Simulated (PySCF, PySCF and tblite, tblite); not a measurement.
# C4H10GeO: a path driven as ring inversion, and NMR exchange, part 2 of 3

PySCF and tblite. Atoms count from 0. The steps go on from the part before.

### Step 13. Single-point energy, saddle of leg 1: PBE0/pcSseg-1

The job: settings as JSON, then the geometry in Å.

```
{"job": {"kind": "sp", "xc": "PBE0", "basis": "pcSseg-1", "pop": false}, "charge": 0, "multiplicity": 1}
C     -1.042590    -0.869930    -0.462035
C     -1.391920     0.329619     0.425844
O     -0.896856     1.554861    -0.052512
C      0.509134     1.659494    -0.211611
Ge     1.575415     0.033193     0.230823
C      0.311544    -1.468365    -0.076295
H     -1.024071    -0.525913    -1.498037
H     -1.825050    -1.627041    -0.376345
H     -1.029544     0.142713     1.451326
H     -2.474092     0.478358     0.462854
H      0.846363     2.521709     0.376726
H      0.703735     1.906997    -1.264512
H      2.796337     0.006521    -0.649359
H      2.079825     0.060037     1.652273
H      0.659057    -2.152895    -0.850625
H      0.202714    -2.049359     0.841484
```

Output:

```text
coarse grid: 58040 points
cycle   1  E = -2309.7534897788  dE = -5.332e-02  |g| = 1.006e+00  |ddm| = 3.551e+00
cycle   2  E = -2309.6576930124  dE =  9.580e-02  |g| = 1.196e+00  |ddm| = 1.395e+00
cycle   3  E = -2309.8521803604  dE = -1.945e-01  |g| = 1.762e-01  |ddm| = 9.927e-01
cycle   4  E = -2309.8572061318  dE = -5.026e-03  |g| = 6.363e-02  |ddm| = 1.441e-01
cycle   5  E = -2309.8577249293  dE = -5.188e-04  |g| = 9.126e-03  |ddm| = 4.499e-02
cycle   6  E = -2309.8577413098  dE = -1.638e-05  |g| = 2.832e-03  |ddm| = 9.501e-03
cycle   7  E = -2309.8577431008  dE = -1.791e-06  |g| = 6.421e-04  |ddm| = 2.778e-03
final grid: 122800 points
cycle   8  E = -2309.8578014202  dE = -1.833e-08  |g| = 7.634e-04  |ddm| = 2.435e-03
cycle   9  E = -2309.8578013300  dE =  9.020e-08  |g| = 9.954e-04  |ddm| = 1.410e-03
cycle  10  E = -2309.8578015514  dE = -2.214e-07  |g| = 5.634e-05  |ddm| = 8.053e-04
cycle  11  E = -2309.8578015520  dE = -5.703e-10  |g| = 1.577e-05  |ddm| = 5.772e-05
converged SCF energy = -2309.8578015520
```

Wall time 5.6 s (1 thread of AMD EPYC 9R45, shared host); peak memory 0.7 GiB.

In short: HOMO -7.06 eV, LUMO 1.03 eV; dipole 1.35 D.

Single-point energy, minimum 1: PBE0/pcSseg-1:

The job: settings as JSON, then the geometry in Å.

```
{"job": {"kind": "sp", "xc": "PBE0", "basis": "pcSseg-1", "pop": false}, "charge": 0, "multiplicity": 1}
C     -1.029542    -0.799063    -0.485733
C     -1.379340     0.336517     0.480022
O     -0.843727     1.594833     0.138850
C      0.512714     1.610563    -0.264574
Ge     1.577154     0.029937     0.308080
C      0.308696    -1.442612    -0.112321
H     -0.988448    -0.392309    -1.497620
H     -1.824456    -1.547564    -0.462573
H     -1.045358     0.053236     1.493957
H     -2.459253     0.503846     0.509040
H      0.929914     2.556575     0.090933
H      0.561997     1.640020    -1.365547
H      2.854631    -0.008433    -0.487101
H      1.973902     0.058362     1.762287
H      0.664497    -2.076981    -0.924712
H      0.171259    -2.083928     0.759873
```

Output:

```text
coarse grid: 58040 points
cycle   1  E = -2309.7533524751  dE = -4.582e-02  |g| = 1.005e+00  |ddm| = 3.559e+00
cycle   2  E = -2309.6562176001  dE =  9.713e-02  |g| = 1.198e+00  |ddm| = 1.408e+00
cycle   3  E = -2309.8519339103  dE = -1.957e-01  |g| = 1.780e-01  |ddm| = 1.006e+00
cycle   4  E = -2309.8570819475  dE = -5.148e-03  |g| = 6.365e-02  |ddm| = 1.468e-01
cycle   5  E = -2309.8576010358  dE = -5.191e-04  |g| = 9.558e-03  |ddm| = 4.608e-02
cycle   6  E = -2309.8576191625  dE = -1.813e-05  |g| = 2.935e-03  |ddm| = 1.009e-02
cycle   7  E = -2309.8576210803  dE = -1.918e-06  |g| = 6.548e-04  |ddm| = 2.878e-03
final grid: 122800 points
cycle   8  E = -2309.8576497686  dE = -3.501e-08  |g| = 7.909e-04  |ddm| = 2.338e-03
cycle   9  E = -2309.8576496752  dE =  9.345e-08  |g| = 1.027e-03  |ddm| = 1.512e-03
cycle  10  E = -2309.8576499093  dE = -2.341e-07  |g| = 5.827e-05  |ddm| = 8.353e-04
cycle  11  E = -2309.8576499099  dE = -6.348e-10  |g| = 1.871e-05  |ddm| = 6.420e-05
converged SCF energy = -2309.8576499099
```

Run time: 5.6 s. Hardware: 1 thread of AMD EPYC 9R45, shared host; peak memory 0.69 GiB.

Key values: HOMO -7.02 eV, LUMO 1.08 eV; dipole 1.45 D.

### Step 14. Single-point energy, minimum 2: PBE0/pcSseg-1

The job: settings as JSON, then the geometry in Å.

```
{"job": {"kind": "sp", "xc": "PBE0", "basis": "pcSseg-1", "pop": false}, "charge": 0, "multiplicity": 1}
C     -0.910656    -0.864947    -0.482178
C     -1.508492     0.328342     0.280095
O     -0.580337     1.179239     0.905755
C      0.479585     1.600986     0.063178
Ge     1.716430     0.036099    -0.011404
C      0.355371    -1.390666     0.189536
H     -0.670027    -0.563025    -1.506699
H     -1.676067    -1.641834    -0.543351
H     -2.134585    -0.031144     1.101329
H     -2.140104     0.912326    -0.410017
H      0.915554     2.473808     0.548436
H      0.099470     1.912984    -0.916334
H      2.482192    -0.075142    -1.310957
H      2.725442     0.047239     1.104434
H      0.657596    -2.332927    -0.267473
H      0.161962    -1.581888     1.245467
```

Output:

```text
coarse grid: 58040 points
cycle   1  E = -2309.7598671526  dE = -4.840e-02  |g| = 9.994e-01  |ddm| = 3.564e+00
cycle   2  E = -2309.6557615666  dE =  1.041e-01  |g| = 1.203e+00  |ddm| = 1.515e+00
cycle   3  E = -2309.8555234596  dE = -1.998e-01  |g| = 1.943e-01  |ddm| = 1.128e+00
cycle   4  E = -2309.8618452942  dE = -6.322e-03  |g| = 6.494e-02  |ddm| = 1.781e-01
cycle   5  E = -2309.8623667341  dE = -5.214e-04  |g| = 1.027e-02  |ddm| = 5.133e-02
cycle   6  E = -2309.8623873534  dE = -2.062e-05  |g| = 3.183e-03  |ddm| = 1.124e-02
cycle   7  E = -2309.8623896371  dE = -2.284e-06  |g| = 6.704e-04  |ddm| = 3.071e-03
final grid: 122800 points
cycle   8  E = -2309.8624388078  dE = -8.019e-08  |g| = 7.663e-04  |ddm| = 2.511e-03
cycle   9  E = -2309.8624387245  dE =  8.330e-08  |g| = 9.928e-04  |ddm| = 1.505e-03
cycle  10  E = -2309.8624389401  dE = -2.156e-07  |g| = 5.216e-05  |ddm| = 8.237e-04
cycle  11  E = -2309.8624389406  dE = -5.775e-10  |g| = 2.078e-05  |ddm| = 6.959e-05
converged SCF energy = -2309.8624389406
```

It took 5.6 s on 1 thread of AMD EPYC 9R45, shared host; peak memory 0.69 GiB.

In short: HOMO -6.76 eV, LUMO 1.15 eV; dipole 1.27 D.

Single-point energy, saddle of leg 3: PBE0/pcSseg-1:

The job: settings as JSON, then the geometry in Å.

```
{"job": {"kind": "sp", "xc": "PBE0", "basis": "pcSseg-1", "pop": false}, "charge": 0, "multiplicity": 1}
C     -1.064329    -1.111265    -0.061127
C     -1.390385     0.372927    -0.248620
O     -0.865690     1.184295     0.777948
C      0.423371     1.680127     0.485001
Ge     1.601480     0.179429    -0.112719
C      0.441369    -1.423283     0.041707
H     -1.507189    -1.652220    -0.899158
H     -1.563969    -1.446000     0.849216
H     -2.476817     0.506384    -0.219187
H     -1.024816     0.719809    -1.226083
H      0.781392     2.143543     1.405069
H      0.354392     2.466427    -0.281062
H      2.070794     0.401619    -1.531261
H      2.847126     0.020157     0.717252
H      0.723546    -2.163355    -0.708431
H      0.649725    -1.878596     1.011455
```

Output:

```text
coarse grid: 58040 points
cycle   1  E = -2309.7563051030  dE = -6.098e-02  |g| = 1.002e+00  |ddm| = 3.570e+00
cycle   2  E = -2309.6500488461  dE =  1.063e-01  |g| = 1.211e+00  |ddm| = 1.463e+00
cycle   3  E = -2309.8529736275  dE = -2.029e-01  |g| = 1.908e-01  |ddm| = 1.082e+00
cycle   4  E = -2309.8590716657  dE = -6.098e-03  |g| = 6.448e-02  |ddm| = 1.640e-01
cycle   5  E = -2309.8595819086  dE = -5.102e-04  |g| = 9.626e-03  |ddm| = 4.693e-02
cycle   6  E = -2309.8595999268  dE = -1.802e-05  |g| = 2.975e-03  |ddm| = 1.040e-02
cycle   7  E = -2309.8596019364  dE = -2.010e-06  |g| = 6.683e-04  |ddm| = 2.935e-03
final grid: 122800 points
cycle   8  E = -2309.8596281287  dE = -3.462e-08  |g| = 7.805e-04  |ddm| = 2.201e-03
cycle   9  E = -2309.8596280422  dE =  8.650e-08  |g| = 1.012e-03  |ddm| = 1.495e-03
cycle  10  E = -2309.8596282627  dE = -2.205e-07  |g| = 5.567e-05  |ddm| = 8.289e-04
cycle  11  E = -2309.8596282633  dE = -5.953e-10  |g| = 1.915e-05  |ddm| = 6.337e-05
converged SCF energy = -2309.8596282633
```

Run time: 5.5 s. Hardware: 1 thread of AMD EPYC 9R45, shared host; peak memory 0.7 GiB.

This run: HOMO -6.74 eV, LUMO 1.04 eV; dipole 1.02 D.

### Step 15. Barriers, rates and exchange

The job: settings as JSON, then the geometry in Å.

```
{"job": {"smiles": "C1CO[CH2][GeH2][CH2]1", "charge": 0, "mult": 1, "motion": "ring", "what": "6-membered ring", "atoms": [0, 1, 2, 3, 4, 5], "ring": [0, 1, 2, 3, 4, 5], "study": "path", "level": {"kind": "nmr", "xc": "PBE0", "basis": "pcSseg-1"}, "fields": [90, 300, 400], "first": 2, "seed": 396, "kind": "path"}, "charge": 0, "multiplicity": 1}
C     -0.989487    -0.974430    -0.423774
C     -1.462215     0.403782     0.046803
O     -0.701717     1.473321    -0.462755
C      0.544975     1.649247     0.180640
Ge     1.661548     0.027963    -0.118023
C      0.327956    -1.391478     0.227731
H     -0.867317    -0.933920    -1.508764
H     -1.771375    -1.704656    -0.198068
H     -1.472505     0.439046     1.147152
H     -2.477926     0.582683    -0.318437
H      0.392176     1.829214     1.254961
H      0.973768     2.553823    -0.251211
H      2.153340    -0.029018    -1.537168
H      2.859825    -0.053527     0.794185
H      0.638076    -2.366933    -0.150765
H      0.183279    -1.496172     1.306084
```

Output:

```text
stationary points (kcal/mol above the start)
  n  kind          group   xTB      DFT    lowest mode
  0  minimum      C1       0.00     0.00     117.9
  1  saddle       C1       4.74     5.22    -103.6
  2  intermediate C1       4.56     5.25     110.6
  3  saddle       C1       5.08     5.30    -119.6
  4  intermediate C1       2.26     2.28      87.2
  5  saddle       C1       4.83     4.18    -110.0
  6  minimum      C1       0.00     0.00     118.1

GFN2-xTB energies: T/K, barrier G, reaction G (kcal/mol), k forward, k back (1/s)
 150.00     4.83    -0.00   2.96e+05   2.94e+05
 200.00     4.89    -0.00   1.77e+07   1.77e+07
 250.00     4.97    -0.00   2.08e+08   2.07e+08
 298.15     5.07    -0.00   1.02e+09   1.02e+09
 350.00     5.18    -0.00   3.48e+09   3.48e+09
 400.00     5.31    -0.00   8.42e+09   8.41e+09
 500.00     5.58    -0.00    2.9e+10    2.9e+10

PBE0/pcSseg-1 + D3(BJ) energies: T/K, barrier G, reaction G (kcal/mol), k forward, k back (1/s)
 150.00     5.05    -0.00   1.62e+05   1.61e+05
 200.00     5.11    -0.00   1.19e+07   1.19e+07
 250.00     5.19    -0.00   1.57e+08   1.56e+08
 298.15     5.29    -0.00   8.25e+08   8.23e+08
 350.00     5.40    -0.00   2.96e+09   2.95e+09
 400.00     5.52    -0.00   7.38e+09   7.38e+09
 500.00     5.80    -0.00   2.65e+10   2.65e+10
```

Barriers by level (kcal/mol; entropies in cal/(mol K)). Zero-point and thermal terms come from xTB in every row. ΔG‡ leaves symmetry out; the rate counts equivalent paths (a factor of 2) and all 3 saddles; effective ΔG‡, where given, is the barrier that would give that rate by Eyring's equation alone:

| level | ΔE‡ | with zero-point | ΔH‡ | ΔS‡ | ΔG‡ (298 K) | ΔE of reaction | k at 298 K (1/s) | effective ΔG‡ |
| --- | --- | --- | --- | --- | --- | --- | --- | --- |
| GFN2-xTB | 5.08 | 4.76 | 4.40 | -2.2 | 5.07 | 0.00 | 1e+09 | 5.16 |
| PBE0/pcSseg-1 + D3(BJ) | 5.30 | 4.98 | 4.62 | -2.2 | 5.29 | 0.00 | 8.2e+08 | 5.29 |

Sites that the driver pairs across this motion, and where their lines would merge (no couplings; faster rotations or exchange between molecules can average them sooner):

| nucleus | sites: shielding (ppm) | proton frequency (MHz) | spread (Hz) | coalescence (K) | lines at 298 K |
| --- | --- | --- | --- | --- | --- |
| ¹H | H8: 28.59; H9: 27.64 | 90 | 85 | 108 | 1 |
| ¹H | H8: 28.59; H9: 27.64 | 300 | 285 | 113 | 1 |
| ¹H | H8: 28.59; H9: 27.64 | 400 | 380 | 115 | 1 |
| ¹H | H10: 27.83; H11: 27.34 | 90 | 44 | 105 | 1 |
| ¹H | H10: 27.83; H11: 27.34 | 300 | 148 | 110 | 1 |
| ¹H | H10: 27.83; H11: 27.34 | 400 | 197 | 112 | 1 |
| ¹H | H14: 30.34; H15: 30.58 | 90 | 22 | 102 | 1 |
| ¹H | H14: 30.34; H15: 30.58 | 300 | 72 | 107 | 1 |
| ¹H | H14: 30.34; H15: 30.58 | 400 | 97 | 108 | 1 |
| ¹H | H12: 27.85; H13: 27.95 | 90 | 9 | 98 | 1 |
| ¹H | H12: 27.85; H13: 27.95 | 300 | 29 | 103 | 1 |
| ¹H | H12: 27.85; H13: 27.95 | 400 | 39 | 104 | 1 |

### Step 16. Shieldings, start: CAM-B3LYP/pcSseg-1

The job: settings as JSON, then the geometry in Å.

```
{"job": {"kind": "nmr", "xc": "CAM-B3LYP", "basis": "pcSseg-1", "pop": false}, "charge": 0, "multiplicity": 1}
C     -0.989487    -0.974430    -0.423774
C     -1.462215     0.403782     0.046803
O     -0.701717     1.473321    -0.462755
C      0.544975     1.649247     0.180640
Ge     1.661548     0.027963    -0.118023
C      0.327956    -1.391478     0.227731
H     -0.867317    -0.933920    -1.508764
H     -1.771375    -1.704656    -0.198068
H     -1.472505     0.439046     1.147152
H     -2.477926     0.582683    -0.318437
H      0.392176     1.829214     1.254961
H      0.973768     2.553823    -0.251211
H      2.153340    -0.029018    -1.537168
H      2.859825    -0.053527     0.794185
H      0.638076    -2.366933    -0.150765
H      0.183279    -1.496172     1.306084
```

Output:

```text
coarse grid: 58040 points
cycle   1  E = -2310.3079136525  dE =  9.772e-02  |g| = 1.019e+00  |ddm| = 3.523e+00
cycle   2  E = -2310.2675042056  dE =  4.041e-02  |g| = 1.086e+00  |ddm| = 1.166e+00
cycle   3  E = -2310.4090807280  dE = -1.416e-01  |g| = 1.304e-01  |ddm| = 7.451e-01
cycle   4  E = -2310.4115575377  dE = -2.477e-03  |g| = 5.387e-02  |ddm| = 9.780e-02
cycle   5  E = -2310.4119224739  dE = -3.649e-04  |g| = 5.969e-03  |ddm| = 3.519e-02
cycle   6  E = -2310.4119284385  dE = -5.965e-06  |g| = 1.212e-03  |ddm| = 6.326e-03
final grid: 122800 points
cycle   7  E = -2310.4119308505  dE = -1.533e-07  |g| = 1.009e-03  |ddm| = 1.982e-03
cycle   8  E = -2310.4119308656  dE = -1.505e-08  |g| = 9.783e-04  |ddm| = 1.491e-03
cycle   9  E = -2310.4119310842  dE = -2.186e-07  |g| = 6.290e-05  |ddm| = 6.825e-04
cycle  10  E = -2310.4119310849  dE = -7.080e-10  |g| = 2.146e-05  |ddm| = 5.047e-05
converged SCF energy = -2310.4119310849

GIAO shielding tensors (ppm)
atom      isotropic    diamagn.    paramagn.     s11        s22        s33       span
  0 C      153.473     247.413     -93.940    139.064    158.706    162.650     23.586
  1 C      108.435     243.828    -135.394     83.443     95.948    145.912     62.469
  2 O      305.641     396.703     -91.061    243.413    303.104    370.407    126.993
  3 C      119.620     245.818    -126.198     85.091     93.064    180.705     95.614
  4 Ge    1514.215    2754.373   -1240.158   1437.028   1534.231   1571.387    134.359
  5 C      172.640     248.189     -75.549    157.609    177.152    183.158     25.550
  6 H       29.976      30.931      -0.955     26.724     27.923     35.280      8.556
  7 H       30.012      29.852       0.160     24.746     28.121     37.168     12.422
  8 H       28.653      30.701      -2.048     24.246     28.485     33.229      8.983
  9 H       27.703      28.985      -1.282     22.602     27.227     33.281     10.679
 10 H       27.950      29.678      -1.727     22.341     28.064     33.447     11.106
 11 H       27.438      28.766      -1.327     22.593     26.724     32.997     10.404
 12 H       27.930      29.457      -1.528     22.105     22.295     39.390     17.284
 13 H       28.031      29.018      -0.987     21.532     22.421     40.140     18.608
 14 H       30.464      29.733       0.731     25.331     27.676     38.385     13.054
 15 H       30.693      30.915      -0.222     26.828     28.424     36.827      9.999
```

Wall time 17 s (1 thread of AMD EPYC 9R45, shared host); peak memory 0.92 GiB.

In short: HOMO -8.06 eV, LUMO 2.21 eV; dipole 1.36 D.

### Step 17. Single-point energy, saddle of leg 2: CAM-B3LYP/pcSseg-1

The job: settings as JSON, then the geometry in Å.

```
{"job": {"kind": "sp", "xc": "CAM-B3LYP", "basis": "pcSseg-1", "pop": false}, "charge": 0, "multiplicity": 1}
C     -0.972150    -0.771955    -0.494550
C     -1.443129     0.316541     0.466491
O     -0.725785     1.544933     0.472437
C      0.509877     1.594878    -0.207116
Ge     1.657941     0.030044     0.229928
C      0.329228    -1.423546    -0.025838
H     -0.844641    -0.348730    -1.492848
H     -1.764420    -1.522544    -0.556067
H     -1.419670    -0.088694     1.489606
H     -2.481239     0.585368     0.234142
H      0.953688     2.545490     0.092823
H      0.355995     1.642396    -1.296236
H      2.838981    -0.063959    -0.701671
H      2.195059     0.075377     1.634420
H      0.658861    -2.162546    -0.757048
H      0.151405    -1.953053     0.911526
```

Output:

```text
coarse grid: 58040 points
cycle   1  E = -2310.2974398800  dE =  8.783e-02  |g| = 1.025e+00  |ddm| = 3.531e+00
cycle   2  E = -2310.2571153627  dE =  4.032e-02  |g| = 1.093e+00  |ddm| = 1.145e+00
cycle   3  E = -2310.4004838746  dE = -1.434e-01  |g| = 1.267e-01  |ddm| = 7.253e-01
cycle   4  E = -2310.4028152834  dE = -2.331e-03  |g| = 5.312e-02  |ddm| = 9.156e-02
cycle   5  E = -2310.4031731289  dE = -3.578e-04  |g| = 5.945e-03  |ddm| = 3.363e-02
cycle   6  E = -2310.4031791229  dE = -5.994e-06  |g| = 1.144e-03  |ddm| = 6.194e-03
final grid: 122800 points
cycle   7  E = -2310.4032394384  dE = -1.536e-07  |g| = 9.616e-04  |ddm| = 1.845e-03
cycle   8  E = -2310.4032394510  dE = -1.261e-08  |g| = 9.367e-04  |ddm| = 1.358e-03
cycle   9  E = -2310.4032396500  dE = -1.990e-07  |g| = 6.197e-05  |ddm| = 6.332e-04
cycle  10  E = -2310.4032396507  dE = -7.090e-10  |g| = 2.217e-05  |ddm| = 5.064e-05
converged SCF energy = -2310.4032396507
```

Run time: 6.7 s. Hardware: 1 thread of AMD EPYC 9R45, shared host; peak memory 0.78 GiB.

This run: HOMO -8.08 eV, LUMO 1.98 eV; dipole 1.59 D.

Single-point energy, saddle of leg 1: CAM-B3LYP/pcSseg-1:

The job: settings as JSON, then the geometry in Å.

```
{"job": {"kind": "sp", "xc": "CAM-B3LYP", "basis": "pcSseg-1", "pop": false}, "charge": 0, "multiplicity": 1}
C     -1.042590    -0.869930    -0.462035
C     -1.391920     0.329619     0.425844
O     -0.896856     1.554861    -0.052512
C      0.509134     1.659494    -0.211611
Ge     1.575415     0.033193     0.230823
C      0.311544    -1.468365    -0.076295
H     -1.024071    -0.525913    -1.498037
H     -1.825050    -1.627041    -0.376345
H     -1.029544     0.142713     1.451326
H     -2.474092     0.478358     0.462854
H      0.846363     2.521709     0.376726
H      0.703735     1.906997    -1.264512
H      2.796337     0.006521    -0.649359
H      2.079825     0.060037     1.652273
H      0.659057    -2.152895    -0.850625
H      0.202714    -2.049359     0.841484
```

Output:

```text
coarse grid: 58040 points
cycle   1  E = -2310.2979184080  dE =  8.929e-02  |g| = 1.025e+00  |ddm| = 3.522e+00
cycle   2  E = -2310.2605543862  dE =  3.736e-02  |g| = 1.086e+00  |ddm| = 1.120e+00
cycle   3  E = -2310.4008398160  dE = -1.403e-01  |g| = 1.214e-01  |ddm| = 7.033e-01
cycle   4  E = -2310.4029482741  dE = -2.108e-03  |g| = 5.233e-02  |ddm| = 8.718e-02
cycle   5  E = -2310.4032994275  dE = -3.512e-04  |g| = 5.645e-03  |ddm| = 3.264e-02
cycle   6  E = -2310.4033047570  dE = -5.329e-06  |g| = 1.135e-03  |ddm| = 5.798e-03
final grid: 122800 points
cycle   7  E = -2310.4033134937  dE = -1.438e-07  |g| = 9.407e-04  |ddm| = 1.903e-03
cycle   8  E = -2310.4033135109  dE = -1.712e-08  |g| = 9.043e-04  |ddm| = 1.342e-03
cycle   9  E = -2310.4033136943  dE = -1.834e-07  |g| = 5.220e-05  |ddm| = 6.145e-04
cycle  10  E = -2310.4033136948  dE = -5.257e-10  |g| = 2.086e-05  |ddm| = 4.711e-05
converged SCF energy = -2310.4033136948
```

It took 6.7 s on 1 thread of AMD EPYC 9R45, shared host; peak memory 0.79 GiB.

This run: HOMO -8.46 eV, LUMO 1.94 eV; dipole 1.41 D.

[end of part 2 of 3]
